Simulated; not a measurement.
# SrZrO2: one candidate of a structure search, part 3 of 3

Where does this trial cell of SrZrO2 go when cell and atoms are let free?

DFT PBE, scalar-relativistic, plane waves, PAW. Earlier steps stand in the parts before.

**4. Coarse relaxation, continued**

The end of the coarse run is made exact in the group found at a tolerance of 0.06 Å and reduced to its primitive cell.

The input, input.yaml:

```yaml
crystal:
  lattice:
    - [3.3991259318, -3.7157622704, 0.0]
    - [3.3991259318, 3.7157622704, 0.0]
    - [0.0, 0.0, 3.2784382326]
  atoms:
    - { symbol: Sr, position: [0.5, 0.5, 0.5] }
    - { symbol: Zr, position: [0.0, 0.0, 0.0] }
    - { symbol: O, position: [0.8238764875, 0.1761235125, 0.5] }
    - { symbol: O, position: [0.1761235125, 0.8238764875, 0.5] }
basis:
  ecutwfc: 420
kpoints:
  mp_grid: { grid: [4, 4, 6] }
hamiltonian:
  xc: pbe
scf:
  occupations: { method: gaussian, width: 0.1 }
  lower_state_search: "off"
output:
  forces: true
  stress: true
  eigenvalues: true
relax:
  adjacent_minimum: "off"
  f_tol: 0.04
  max_steps: 70
  cell: { stress_tol: 0.4 }
```

Run with:

```bash
$ dft run input.yaml --threads 1 --pin off --max-ram 2560MiB --backend cpu --events-out ev --progress --plain --runs-dir out
```

What it wrote (excerpt; [...] marks lines left out):

```text
Warning: RAYON_NUM_THREADS=1 ignored (pool sized by the plan → 1); use --threads N
[...]
Pseudopotentials: kind: paw
Pseudopotential: Sr, paw, valence charge 10, recommended cutoff 420 eV (normal), Sr.paw
Pseudopotential: Zr, paw, valence charge 12, recommended cutoff 420 eV (normal), Zr.paw
Pseudopotential: O, paw, valence charge 6, recommended cutoff 420 eV (normal), O.paw
Functional definition: PBE
[...]
Crystal: 4 atoms, lattice volume = 82.816 Å³
[...]
  F+E_penalty+E_count = -8867.19233334 eV   max|allowed force component| = 1.425e-3 eV/Å   (the final SCF, on the basis selected at the relaxed cell)
  cell:  # Å, volume = 82.8156 Å³
    - [3.3991259318, -3.7157622704, 0.0]
    - [3.3991259318, 3.7157622704, 0.0]
    - [0.0, 0.0, 3.2784382326]
  atoms:
    - { symbol: Sr, position: [0.5, 0.5, 0.5] }
    - { symbol: Zr, position: [0.0, 0.0, 0.0] }
    - { symbol: O, position: [0.8238764875, 0.17612351249999997, 0.5] }
    - { symbol: O, position: [0.17612351249999997, 0.8238764875, 0.5] }
```

Run time: 7.6 s. Hardware: 1 thread of Arm Neoverse V1, shared host; peak memory 0.36 GiB.

Relaxation path:

```
step  energy from step 1 (eV/cell)  largest force component (eV/Å)  pressure (GPa)  volume (Å³)
   1                        0.0000                          0.0014           -0.15        82.82
   2                        0.0000                          0.0014           -0.15        82.82
```

Step 1 is the start. Step 2 repeats the geometry before it on a plane-wave basis chosen anew for that cell, so its energy need not be comparable with the rows above.

Lengths and angles in the start's conventional setting:

|  | before | after | change |
| --- | --- | --- | --- |
| a (Å) | 6.798 | 6.798 | 0.0 % |
| b (Å) | 7.432 | 7.432 | 0.0 % |
| c (Å) | 3.278 | 3.278 | 0.0 % |
| volume (Å³/atom) | 20.70 | 20.70 | 0.0 % |
| shortest distance (Å) | 2.098 | 2.098 | 0.0 % |
| space group (0.01 Å) | Cmmm | Cmmm | same |

Forces and stress were held to the start's 8 operations: a distortion of lower symmetry was not tested.

**5. Spin check on a coarse mesh**

Changes to input.yaml since step 4:

```diff
@@ -7,3 +7,3 @@
     - { symbol: Sr, position: [0.5, 0.5, 0.5] }
-    - { symbol: Zr, position: [0.0, 0.0, 0.0] }
+    - { symbol: Zr, position: [0.0, 0.0, 0.0], spin: 1.0 }
     - { symbol: O, position: [0.8238764875, 0.1761235125, 0.5] }
@@ -23,6 +23,4 @@
   eigenvalues: true
-relax:
-  adjacent_minimum: "off"
-  f_tol: 0.04
-  max_steps: 70
-  cell: { stress_tol: 0.4 }
+  populations: true
+magnetization:
+  spin_polarized: true
```

Run with:

```bash
$ dft run input.yaml --threads 1 --pin off --max-ram 2560MiB --backend cpu --events-out ev --progress --plain --runs-dir out
```

What it wrote (excerpt; [...] marks lines left out):

```text
[...]
SCF converged after 16 iterations
Magnetization: -0.0000 μB (17.0000 up, 17.0000 down)
Absolute magnetization: 0.0000 μB (∫|ρ↑−ρ↓|, with the PAW one-centre terms)
Spin contamination: 0.0000 ħ² per cell (⟨S²⟩ above its minimum at these occupations)
[...]
        0.000000      -0.233733       0.000000
        0.000000       0.000000       0.147312
  P = ⅓ Tr σ = -0.1466 GPa (-1.466 kbar)
--- Band table (eV; the first three rows and the last of 56) ---
[... band rows left out ...]
[...]
--- Löwdin populations: 4 sites ---
  site symbol       q [e]    m [muB]
     0     Sr      8.4972     0.0000
     1     Zr     11.3692    -0.0000
     2      O      6.8515     0.0000
     3      O      6.8515     0.0000
  spilling = 0.012665 (of n_electrons = 34.000000)
```

Wall time 13 s (1 thread of Arm Neoverse V1, shared host); peak memory 0.39 GiB.

Site by site:

| atom | Löwdin electrons |
| --- | --- |
| Sr1 | 8.50 |
| Zr2 | 11.37 |
| O3 | 6.85 |
| O4 | 6.85 |

The Löwdin counts miss 0.43 of the 34 electrons, which the atomic orbitals do not span, so they are no charges.

The same cell is solved with trial moments on Zr. The largest site moment that stays is 0.00 μB and the cell's total 0.00 μB. The workflow keeps spin only above 0.25 μB on a site, so the next run goes without spin.

**6. Full relaxation**

The end of the coarse run is made exact in the group found at a tolerance of 0.06 Å and reduced to its primitive cell.

The input, input.yaml:

```yaml
crystal:
  lattice:
    - [3.3991259318, -3.7157622704, 0.0]
    - [3.3991259318, 3.7157622704, 0.0]
    - [0.0, 0.0, 3.2784382326]
  atoms:
    - { symbol: Sr, position: [0.5, 0.5, 0.5] }
    - { symbol: Zr, position: [0.0, 0.0, 0.0] }
    - { symbol: O, position: [0.8238764875, 0.1761235125, 0.5] }
    - { symbol: O, position: [0.1761235125, 0.8238764875, 0.5] }
basis:
  ecutwfc: 420
kpoints:
  mp_grid: { grid: [10, 10, 14] }
hamiltonian:
  xc: pbe
scf:
  occupations: { method: gaussian, width: 0.1 }
output:
  forces: true
  stress: true
  eigenvalues: true
  write_density: true
  write_potential: true
  elf: true
  volumetric_format: npy
relax:
  adjacent_minimum: "off"
  f_tol: 0.01
  max_steps: 80
  cell: { stress_tol: 0.05 }
```

Run with:

```bash
$ dft run input.yaml --threads 1 --pin off --max-ram 2560MiB --backend cpu --events-out ev --progress --plain --runs-dir out
```

What it wrote:

```text
Warning: RAYON_NUM_THREADS=1 ignored (pool sized by the plan → 1); use --threads N
[... 10 set-up lines as earlier in the session ...]
Crystal: 4 atoms, lattice volume = 82.816 Å³
Basis set: ecut = 420 eV, 1641 PW (Γ), exchange–correlation on 72×72×48 points (8 copies of the dense FFT grid, shifted against one another)
Bands: 21, of which v1, the nominal top of the filled ones, is band 17 counted from 1 (16 counted from 0)
Symmetry: 8 space group operations
Space group: Cmmm (ITA 65), of the structure as read, at distance tolerance 4.4e-5 Å
k-points: 248 of 1400
[... 10 set-up lines as earlier in the session ...]
SCF iter   1: F=—  HF=-8867.227450 eV  |F-HF|=—  |Δ(HF+E_count)|=         —  Δρ=8.00e-3  dr2=1.56e-1  ethr=1.77e-3  ⟨swp⟩=6.7  Hψ=29932  notcnv=0
preconditioner: auto → Kerker (q_TF=auto, 2.352 Å⁻¹)  [metal: Δε(μ)=0.047 eV  Ē_g=11.714 eV  σ=0.100 eV  W_gap=0.26  n_scr=18 (ndim 8)  ℏωp=20.0 eV  f_vac=0.000  D(μ)=0.52/eV (n_scr^D=0)]
SCF iter   2: F=—  HF=-8867.204614 eV  |F-HF|=—  |Δ(HF+E_count)|=   2.28e-2  Δρ=4.99e-3  dr2=6.42e-2  ethr=4.58e-4  ⟨swp⟩=1.2  Hψ=7268  notcnv=0
SCF iter   3: F=—  HF=-8867.192463 eV  |F-HF|=—  |Δ(HF+E_count)|=   1.22e-2  Δρ=4.77e-3  dr2=2.85e-2  ethr=1.89e-4  ⟨swp⟩=2.1  Hψ=8013  notcnv=0
SCF iter   4: F=—  HF=-8867.185410 eV  |F-HF|=—  |Δ(HF+E_count)|=   7.05e-3  Δρ=1.05e-3  dr2=1.07e-3  ethr=8.37e-5  ⟨swp⟩=2.0  Hψ=6956  notcnv=0
SCF iter   5: F=—  HF=-8867.185330 eV  |F-HF|=—  |Δ(HF+E_count)|=   7.97e-5  Δρ=2.50e-4  dr2=5.61e-5  ethr=3.15e-6  ⟨swp⟩=3.0  Hψ=10794  notcnv=0
SCF iter   6: F=—  HF=-8867.185351 eV  |F-HF|=—  |Δ(HF+E_count)|=   2.11e-5  Δρ=5.82e-5  dr2=4.94e-6  ethr=1.65e-7  ⟨swp⟩=2.0  Hψ=6739  notcnv=0
SCF iter   7: F=—  HF=-8867.185353 eV  |F-HF|=—  |Δ(HF+E_count)|=   2.09e-6  Δρ=1.85e-5  dr2=5.30e-7  ethr=1.45e-8  ⟨swp⟩=2.2  Hψ=7167  notcnv=0
SCF iter   8: F=-8867.185354 eV  HF=-8867.185354 eV  |F-HF|=2.07e-8  |Δ(HF+E_count)|=   2.22e-7  Δρ=5.71e-6  dr2=4.15e-8  ethr=2.94e-10  ⟨swp⟩=11.8  Hψ=43331  notcnv=0
SCF 1 converged in 8 iterations: F = -8867.185354 eV  dr2 = 4.15e-8
relax step   1: F+E_penalty+E_count = -8867.18535362 eV  Δ(F+E_penalty+E_count) = +0.000e0 eV  max|allowed force component| = 7.931e-3 eV/Å  Δτ_max = 0.0000 Å  P = -0.192 GPa  Ω = 82.816 Å³  (8 SCF iters, dr2 threshold 1.00e-7 eV, accepted)
Crystal: 4 atoms, lattice volume = 81.690 Å³
Basis set: ecut = 420 eV, 1605 PW (Γ), exchange–correlation on 72×72×48 points (8 copies of the dense FFT grid, shifted against one another)
[... 2 set-up lines as earlier in the session ...]
iter 1 solved again at ethr=4.32e-6 eV; its pass at ethr=3.10e-3 eV (dr2=1.47e-3 eV) is discarded
SCF iter   1: F=—  HF=-8867.188652 eV  |F-HF|=—  |Δ(HF+E_count)|=         —  Δρ=1.25e-3  dr2=1.33e-3  ethr=4.32e-6  ⟨swp⟩=2.2  Hψ=34939  notcnv=0
preconditioner: auto → Kerker (q_TF=auto, 2.357 Å⁻¹)  [metal: Δε(μ)=0.003 eV  Ē_g=11.667 eV  σ=0.100 eV  W_gap=0.02  n_scr=18 (ndim 8)  ℏωp=20.1 eV  f_vac=0.000  D(μ)=0.50/eV (n_scr^D=0)]
SCF iter   2: F=—  HF=-8867.188547 eV  |F-HF|=—  |Δ(HF+E_count)|=   1.04e-4  Δρ=6.85e-4  dr2=4.41e-4  ethr=3.90e-6  ⟨swp⟩=2.0  Hψ=6563  notcnv=0
SCF iter   3: F=—  HF=-8867.188526 eV  |F-HF|=—  |Δ(HF+E_count)|=   2.11e-5  Δρ=3.66e-4  dr2=2.07e-4  ethr=1.30e-6  ⟨swp⟩=2.4  Hψ=7416  notcnv=0
SCF iter   4: F=—  HF=-8867.188479 eV  |F-HF|=—  |Δ(HF+E_count)|=   4.73e-5  Δρ=1.29e-4  dr2=1.58e-5  ethr=6.10e-7  ⟨swp⟩=2.0  Hψ=6847  notcnv=0
SCF iter   5: F=—  HF=-8867.188480 eV  |F-HF|=—  |Δ(HF+E_count)|=   5.52e-7  Δρ=2.72e-5  dr2=6.41e-7  ethr=4.64e-8  ⟨swp⟩=2.4  Hψ=8004  notcnv=0
SCF iter   6: F=-8867.188480 eV  HF=-8867.188480 eV  |F-HF|=1.46e-8  |Δ(HF+E_count)|=   5.15e-7  Δρ=6.78e-6  dr2=5.07e-8  ethr=1.18e-9  ⟨swp⟩=11.5  Hψ=43380  notcnv=0
SCF 2 converged in 6 iterations: F = -8867.188480 eV  dr2 = 5.07e-8
relax step   2: F+E_penalty+E_count = -8867.18848007 eV  Δ(F+E_penalty+E_count) = -3.126e-3 eV  max|allowed force component| = 1.131e-2 eV/Å  Δτ_max = 0.0025 Å  P = +0.209 GPa  Ω = 81.690 Å³  energy of the carried Pulay correction = +2.039e-3 eV  (6 SCF iters, dr2 threshold 4.00e-7 eV, accepted)
Crystal: 4 atoms, lattice volume = 82.070 Å³
Basis set: ecut = 420 eV, 1621 PW (Γ), exchange–correlation on 72×72×48 points (8 copies of the dense FFT grid, shifted against one another)
iter 1 solved again at ethr=5.07e-7 eV; its pass at ethr=3.10e-3 eV (dr2=1.72e-4 eV) is discarded
SCF iter   1: F=—  HF=-8867.188242 eV  |F-HF|=—  |Δ(HF+E_count)|=         —  Δρ=3.53e-4  dr2=1.08e-4  ethr=5.07e-7  ⟨swp⟩=3.0  Hψ=33300  notcnv=0
preconditioner: auto → Kerker (q_TF=auto, 2.356 Å⁻¹)  [metal: Δε(μ)=0.014 eV  Ē_g=11.677 eV  σ=0.100 eV  W_gap=0.08  n_scr=18 (ndim 8)  ℏωp=20.1 eV  f_vac=0.000  D(μ)=0.52/eV (n_scr^D=0)]
SCF iter   2: F=—  HF=-8867.188223 eV  |F-HF|=—  |Δ(HF+E_count)|=   1.91e-5  Δρ=2.09e-4  dr2=4.79e-5  ethr=3.18e-7  ⟨swp⟩=1.1  Hψ=5245  notcnv=0
SCF iter   3: F=—  HF=-8867.188220 eV  |F-HF|=—  |Δ(HF+E_count)|=   2.61e-6  Δρ=1.50e-4  dr2=2.16e-5  ethr=1.41e-7  ⟨swp⟩=2.0  Hψ=6949  notcnv=0
SCF iter   4: F=—  HF=-8867.188216 eV  |F-HF|=—  |Δ(HF+E_count)|=   4.10e-6  Δρ=4.43e-5  dr2=1.88e-6  ethr=6.34e-8  ⟨swp⟩=2.0  Hψ=7016  notcnv=0
SCF iter   5: F=-8867.188216 eV  HF=-8867.188216 eV  |F-HF|=2.30e-8  |Δ(HF+E_count)|=   5.17e-8  Δρ=1.08e-5  dr2=1.10e-7  ethr=1.18e-9  ⟨swp⟩=8.4  Hψ=41220  notcnv=0
SCF 3 converged in 5 iterations: F = -8867.188216 eV  dr2 = 1.10e-7
relax step   3: F+E_penalty+E_count = -8867.18821623 eV  Δ(F+E_penalty+E_count) = +2.638e-4 eV  max|allowed force component| = 6.871e-3 eV/Å  Δτ_max = 0.0009 Å  P = +0.003 GPa  Ω = 82.070 Å³  energy of the carried Pulay correction = +1.339e-3 eV  (5 SCF iters, dr2 threshold 4.00e-7 eV, accepted)
[... 1 set-up line as earlier in the session ...]
iter 1 solved again at ethr=3.76e-7 eV; its pass at ethr=3.10e-3 eV (dr2=1.28e-4 eV) is discarded
SCF iter   1: F=—  HF=-8867.187041 eV  |F-HF|=—  |Δ(HF+E_count)|=         —  Δρ=6.51e-5  dr2=6.00e-7  ethr=3.76e-7  ⟨swp⟩=3.5  Hψ=46315  notcnv=0
preconditioner: auto → Kerker (q_TF=auto, 2.356 Å⁻¹)  [metal: Δε(μ)=0.016 eV  Ē_g=11.676 eV  σ=0.100 eV  W_gap=0.09  n_scr=18 (ndim 8)  ℏωp=20.1 eV  f_vac=0.000  D(μ)=0.52/eV (n_scr^D=0)]
SCF iter   2: F=—  HF=-8867.187036 eV  |F-HF|=—  |Δ(HF+E_count)|=   5.12e-6  Δρ=3.25e-5  dr2=1.95e-7  ethr=1.76e-9  ⟨swp⟩=2.1  Hψ=8645  notcnv=0
SCF iter   3: F=—  HF=-8867.187038 eV  |F-HF|=—  |Δ(HF+E_count)|=   1.91e-6  Δρ=1.48e-5  dr2=4.11e-8  ethr=5.73e-10  ⟨swp⟩=2.0  Hψ=6424  notcnv=0
SCF iter   4: F=—  HF=-8867.187038 eV  |F-HF|=—  |Δ(HF+E_count)|=   4.62e-7  Δρ=1.90e-6  dr2=5.87e-9  ethr=1.21e-10  ⟨swp⟩=2.0  Hψ=8185  notcnv=0
SCF iter   5: F=—  HF=-8867.187038 eV  |F-HF|=—  |Δ(HF+E_count)|=   3.75e-9  Δρ=5.18e-7  dr2=3.76e-10  ethr=1.73e-11  ⟨swp⟩=2.0  Hψ=6797  notcnv=0
SCF iter   6: F=-8867.187038 eV  HF=-8867.187038 eV  |F-HF|=1.82e-12  |Δ(HF+E_count)|=  6.91e-11  Δρ=1.32e-7  dr2=1.79e-11  ethr=1.00e-12  ⟨swp⟩=5.1  Hψ=30785  notcnv=0
SCF 4 converged in 6 iterations: F = -8867.187038 eV  dr2 = 1.79e-11
relax step   4: F+E_penalty+E_count = -8867.18703844 eV  Δ(F+E_penalty+E_count) = +1.178e-3 eV  max|allowed force component| = 6.940e-3 eV/Å  Δτ_max = 0.0000 Å  P = -0.025 GPa  Ω = 82.070 Å³  stress off target by 4.66e-2 GPa  SCF on the basis re-selected at this cell (its energy is not comparable with the rows above)  (6 SCF iters)
basis re-selected at this cell: Δ(F+E_penalty+E_count) = +1.178e-3 eV, ΔP = -0.028 GPa vs the last step (what re-selecting the basis moved, of the pressure what is left beyond the Pulay correction that the steps carried, after the strain that the cell walked since its last selection, with what the two solves' SCF thresholds leave and, on support functions, any second-order correction that the steps lacked; it is no measure of the basis error at this ecutwfc). This SCF's stress stands 4.66e-2 GPa from its target on what of the cell is left free (relax.cell.stress_tol is 5.00e-2 GPa) and its largest allowed force component is 6.94e-3 eV/Å (relax.f_tol is 1.00e-2 eV/Å): within both
SCF converged after 6 iterations
Free energy (F): -8867.187038 eV
Harris-Foulkes:  -8867.187038 eV  (|F-HF|=1.82e-12)
Internal energy: -8867.184416 eV  (E = F + TS)
E sigma→0 (E₀):  -8867.185727 eV
Entropy (-TS):   -0.002622 eV (-0.656 meV/atom)
Fermi energy:    8.732980 eV
--- Per-component energies (eV) ---
  E_band       = -273.274133
  E_kinetic    = 928.261480
  E_local      = -2468.151466  (includes V_loc(G=0)·N_el)
  E_nonlocal   = 375.620210
  E_hartree    = 811.798271
  E_xc         = -483.176177
  E_vxc        = -541.957191  (∫ρ·V_xc dr)
  E_paw        = -5963.494150  (= ΣΔE_a)
  E_vpaw       = -190.648601  (= ΣTr[D̂ρ^β])
  E_aug_tail   = 0.004901  (compensation charges beyond the density's cutoff)
  E_ewald      = -2068.047485
  E_smearing   = -0.002622  (= −TS)
  E_closure    = 0.000000  (closes the sum)
  Σ components = -8867.187038   (vs F -8867.187038, Δ=0.00e0)
--- Forces (eV/Å), atoms counted from 1 ---
  atom   1  Sr     0.00000000     0.00000000     0.00000000
  atom   2  Zr     0.00000000     0.00000000     0.00000000
  atom   3  O      0.00000000    -0.00693984     0.00000000
  atom   4  O      0.00000000     0.00693984     0.00000000
  max |Σ_I F_I| component: 8.67e-19 eV/Å
--- Stress (GPa, compression-positive) ---
       -0.046564       0.000000       0.000000
        0.000000      -0.040919       0.000000
        0.000000       0.000000       0.012844
  P = ⅓ Tr σ = -0.0249 GPa (-0.249 kbar)
--- Band table (eV; the first three rows and the last of 248) ---
  k-point 0: bands = ["-40.8557", "-26.8780", "-19.2095", "-18.8342", "-18.7100", "-10.2316", "-9.8862", "-8.9322", "-8.5722", "-7.8183", "2.3553", "3.0861", "3.7843", "5.0705", "5.4956", "5.8659", "6.4452", "9.6635", "10.9290", "11.1029", "11.3125"]
  k-point 1: bands = ["-40.8534", "-26.8723", "-19.1979", "-18.8316", "-18.7561", "-10.1664", "-9.9049", "-8.9253", "-8.6314", "-7.8418", "2.4335", "3.1372", "3.8233", "5.0200", "5.3181", "5.8887", "6.5653", "9.8260", "10.9349", "11.2128", "11.2267"]
  k-point 2: bands = ["-40.8467", "-26.8560", "-19.1652", "-18.8821", "-18.8246", "-9.9861", "-9.9607", "-8.9059", "-8.7939", "-7.9024", "2.6591", "3.2851", "3.9367", "4.8816", "4.9011", "5.9367", "6.8531", "10.2743", "10.9519", "10.9779", "11.5091"]
  k-point 247: bands = ["-40.8076", "-26.7576", "-19.5408", "-18.9664", "-18.7851", "-10.4903", "-9.6557", "-8.9168", "-8.8099", "-8.0629", "3.3007", "3.6342", "4.3260", "4.5097", "5.0627", "5.6523", "8.9877", "9.5127", "10.2942", "11.0128", "11.2423"]
--- Relaxed structure (3 steps of the walk, 3 accepted, 1 SCFs on fresh bases) ---
  F+E_penalty+E_count = -8867.18703844 eV   max|allowed force component| = 6.940e-3 eV/Å   (the final SCF, on the basis selected at the relaxed cell)
  cell:  # Å, volume = 82.0700 Å³
    - [3.3651977231620456, -3.7128725211113873, 0.0]
    - [3.3651977231620456, 3.7128725211113873, 0.0]
    - [0.0, 0.0, 3.2842301624654575]
  atoms:
    - { symbol: Sr, position: [0.5, 0.5, 0.5] }
    - { symbol: Zr, position: [-2.8772435017329428e-36, -2.8772435017329428e-36, 0.0] }
    - { symbol: O, position: [0.8240793806009291, 0.1759206193990709, 0.5] }
    - { symbol: O, position: [0.1759206193990709, 0.8240793806009291, 0.5] }
```

Wall time 2.1 min (1 thread of Arm Neoverse V1, shared host); peak memory 0.62 GiB.

Step by step:

```csv
step,energy from step 1 (eV/cell),largest force component (eV/Å),pressure (GPa),volume (Å³)
1,0.0000,0.0079,-0.19,82.82
2,-0.0031,0.0113,0.21,81.69
3,-0.0029,0.0069,0.00,82.07
4,-0.0017,0.0069,-0.02,82.07
```

Step 1 is the start. Step 4 repeats the geometry before it on a plane-wave basis chosen anew for that cell, so its energy need not be comparable with the rows above.

Lengths and angles in the start's conventional setting:

|  | before | after | change |
| --- | --- | --- | --- |
| a (Å) | 6.798 | 6.730 | -1.0 % |
| b (Å) | 7.432 | 7.426 | -0.1 % |
| c (Å) | 3.278 | 3.284 | +0.2 % |
| volume (Å³/atom) | 20.70 | 20.52 | -0.9 % |
| shortest distance (Å) | 2.098 | 2.098 | 0.0 % |
| space group (0.01 Å) | Cmmm | Cmmm | same |

The run keeps the 8 symmetry operations of the start, so it could not have lowered the symmetry.

Axes a, b and c in the maps are those of this run's conventional cell (a, b, c = 6.730, 7.426, 3.284 Å).

Density in a lattice plane of the grid's cell (edges 7.43 and 3.28 Å, at 0.000 of the third edge), which holds Sr and Zr and O.

Values in e/Å³, 6 rows by 12 columns:
```
3.53 1.44 0.30 0.14 0.06 0.16 0.38 0.16 0.06 0.14 0.30 1.44
0.37 0.75 2.44 0.88 0.19 1.22 2.55 1.22 0.19 0.88 2.44 0.75
0.22 1.46 7.26 2.70 0.35 2.30 1.08 2.30 0.35 2.70 7.26 1.46
0.37 0.75 2.44 0.88 0.19 1.22 2.55 1.22 0.19 0.88 2.44 0.75
3.53 1.44 0.30 0.14 0.06 0.16 0.38 0.16 0.06 0.14 0.30 1.44
2.67 2.96 0.17 0.05 0.03 0.05 0.08 0.05 0.03 0.05 0.17 2.96
```
Columns run along the first of these edges and rows up along the second, over one cell in 12 and 6 even steps from the bottom left corner. Atoms in the plane (fractional): Sr at (0.50, 0.50), Zr at (0.00, 0.00), O at (0.18, 0.50), O at (0.82, 0.50).

ELF in the same plane.

Ten even steps from '0' (0.00) to '9' (0.85):
```
798313210012321001231389
753588740279997204788535
027989961698689616998972
159836971794049717963895
027989961698689616998972
753588740279997204788535
798313210012321001231389
059500000000000000000595
```
Columns run along the first of these edges and rows up along the second, over one cell in 24 and 8 even steps from the bottom left corner. Atoms in the plane (fractional): Sr at (0.50, 0.50), Zr at (0.00, 0.00), O at (0.18, 0.50), O at (0.82, 0.50).

Both are smooth fields of the valence electrons: close to the nuclei they are not physical.

Outside the cores ELF peaks at 0.87 between the atoms, 1.8 Å from Zr; 0.85 in the shell around O, 0.6 Å from O.

**7. Variant: dispersion d3bjatm**

The input, input.yaml:

```yaml
crystal:
  lattice:
    - [3.3651977232, -3.7128725211, 0.0]
    - [3.3651977232, 3.7128725211, 0.0]
    - [0.0, 0.0, 3.2842301625]
  atoms:
    - { symbol: Sr, position: [0.5, 0.5, 0.5] }
    - { symbol: Zr, position: [0.0, 0.0, 0.0] }
    - { symbol: O, position: [0.8240793806, 0.1759206194, 0.5] }
    - { symbol: O, position: [0.1759206194, 0.8240793806, 0.5] }
basis:
  ecutwfc: 420
kpoints:
  mp_grid: { grid: [10, 10, 14] }
hamiltonian:
  xc: pbe
  dispersion: d3bjatm
scf:
  occupations: { method: gaussian, width: 0.1 }
output:
  forces: true
  eigenvalues: true
  stress: true
```

Run with:

```bash
$ dft run input.yaml --threads 1 --pin off --max-ram 2560MiB --backend cpu --events-out ev --progress --plain --runs-dir out
```

What it wrote (excerpt; [...] marks lines left out):

```text
Warning: RAYON_NUM_THREADS=1 ignored (pool sized by the plan → 1); use --threads N
[...]
[... 5 set-up lines as earlier in the session ...]
[...]
Crystal: 4 atoms, lattice volume = 82.070 Å³
[...]
  atom   1  Sr     0.00000000     0.00000000     0.00000000
  atom   2  Zr     0.00000000    -0.00000000     0.00000000
  atom   3  O     -0.00000000    -0.00289363     0.00000000
  atom   4  O      0.00000000     0.00289363     0.00000000
[...]
--- Stress (GPa, compression-positive) ---
       -1.645373       0.000000      -0.000000
        0.000000      -1.537105       0.000000
       -0.000000       0.000000      -1.597473
  P = ⅓ Tr σ = -1.5933 GPa (-15.933 kbar)
--- Band table (eV; the first three rows and the last of 248) ---
[... band rows left out ...]
[...]
```

Run time: 27 s. Hardware: 1 thread of Arm Neoverse V1, shared host; peak memory 0.58 GiB.

| run | ending | energy change | pressure (GPa) | gap (eV) | force (eV/Å) | cycles | time |
| --- | --- | --- | --- | --- | --- | --- | --- |
| step 6 | converged | 0 | 0.0 | 0.00 | 0.01 | - | 2.1 min |
| variant | converged | -204.0 meV/atom (offset of the dispersion model) | -1.6 | 0.00 | 0.00 | 8 | 27 s |

Changing the dispersion term moves the energy by -204.0 meV/atom, and the pressure goes from 0.0 to -1.6 GPa. The dispersion term adds attraction between atoms and pulls the pressure down.

**8. Results**

What follows sums up all 3 parts. Changes of volume or cell count from the first structure of part 1.

| quantity | value |
| --- | --- |
| symmetry at the end (tolerance 0.05 Å) | space group Cmmm (No. 65) |
| conventional cell | a = 6.730 Å, b = 7.426 Å, c = 3.284 Å, α = 90.00°, β = 90.00°, γ = 90.00° |
| volume | 20.52 Å³/atom |
| energy over the elements (uncorrected; H, N, O, F and Cl as molecules) | -2.30 eV/atom |
| gap on the mesh | none (metal) |

The symmetry goes from space group Amm2 (No. 38) to space group Cmmm (No. 65), and the volume per atom shrinks by 36.8 % from the first guess. It lies below the elements, which doesn't yet make it stable: competing phases were not computed in this session. No finished test with a distortion of lower symmetry is shown, so the end may be a saddle point. Other magnetic orders were not searched.
